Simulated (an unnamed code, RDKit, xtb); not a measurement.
# C5H7O2P: which of the isomers drawn lies lowest?

A sample of isomers of C5H7O2P is drawn. Aim: find which of them has the lowest free energy at 298.15 K, then its properties. The sample is small against all isomers, and the most stable one of this formula need not be in it.

The funnel: GFN2-xTB relaxations, single points with a density functional, relaxations at B3LYP/def2-SVP, harmonic vibrations (at GFN2-xTB), and a last energy at a higher level. All values are calculated.

### 1 Drawing up candidates

Isomers were taken from a list of plausible structures; this is a sample, not all of them. That gives 11 candidates.

| label | SMILES | spin |
| --- | --- | --- |
| c031 | C#C[P@](=O)(O)/C=C/C | singlet |
| c052 | OC[P@H]c1ccoc1 | singlet |
| c142 | OC[P@H]c1ccco1 | singlet |
| c169 | C=C[P@]1(=O)C=C1OC | singlet |
| c314 | C#C[P@](=O)(O)C1CC1 | singlet |
| c581 | C#C[P@](C)(=O)C(C)=O | singlet |
| c596 | COc1cpc(C)o1 | singlet |
| c625 | COc1ocpc1C | singlet |
| c679 | C#C[P@](=O)(O)C(=C)C | singlet |
| c858 | C=C[P@](=O)(O)C#CC | singlet |
| c876 | COc1oc(C)cp1 | singlet |

Candidates are built by distance geometry, with a force field where one applies, in up to four conformers (letters a to d).

**Question.** With final energies at CCSD(T)/def2-SVP + MP2/def2-TZVPP - MP2/def2-SVP, which structure will this search put lowest in free energy, and by what margin?

| quantity | value |
| --- | --- |
| lowest structure found | C=C[P@](=O)(O)C#CC, singlet |
| next finalist | COc1oc(C)cp1, singlet, 22.9 kcal/mol higher in G |
| share at equilibrium, among the finalists | 100.0 % |

The search ends on `C=C[P@](=O)(O)C#CC`. The margin of 22.9 kcal/mol over the next finalist is beyond the usual error of the last level; it says nothing of structures that weren't ranked. HF/def2-SVP already puts its bonding pattern lowest among the structures in one piece; GFN2-xTB, r2SCAN-D4/def2-SVP, B3LYP/def2-SVP and MP2/def2-SVP favour the singlet COc1oc(C)cp1; HF/STO-3G favours the singlet COc1oc(C)cp1 (c876a, not a finalist). 8 minima inside the window were never screened. The search is not exhaustive (a finite list of starts, one conformer a finalist), so a lower isomer can't be ruled out. Only 11 drawn patterns were tried, so whole families of isomers are missing, and the result ranks this sample alone.
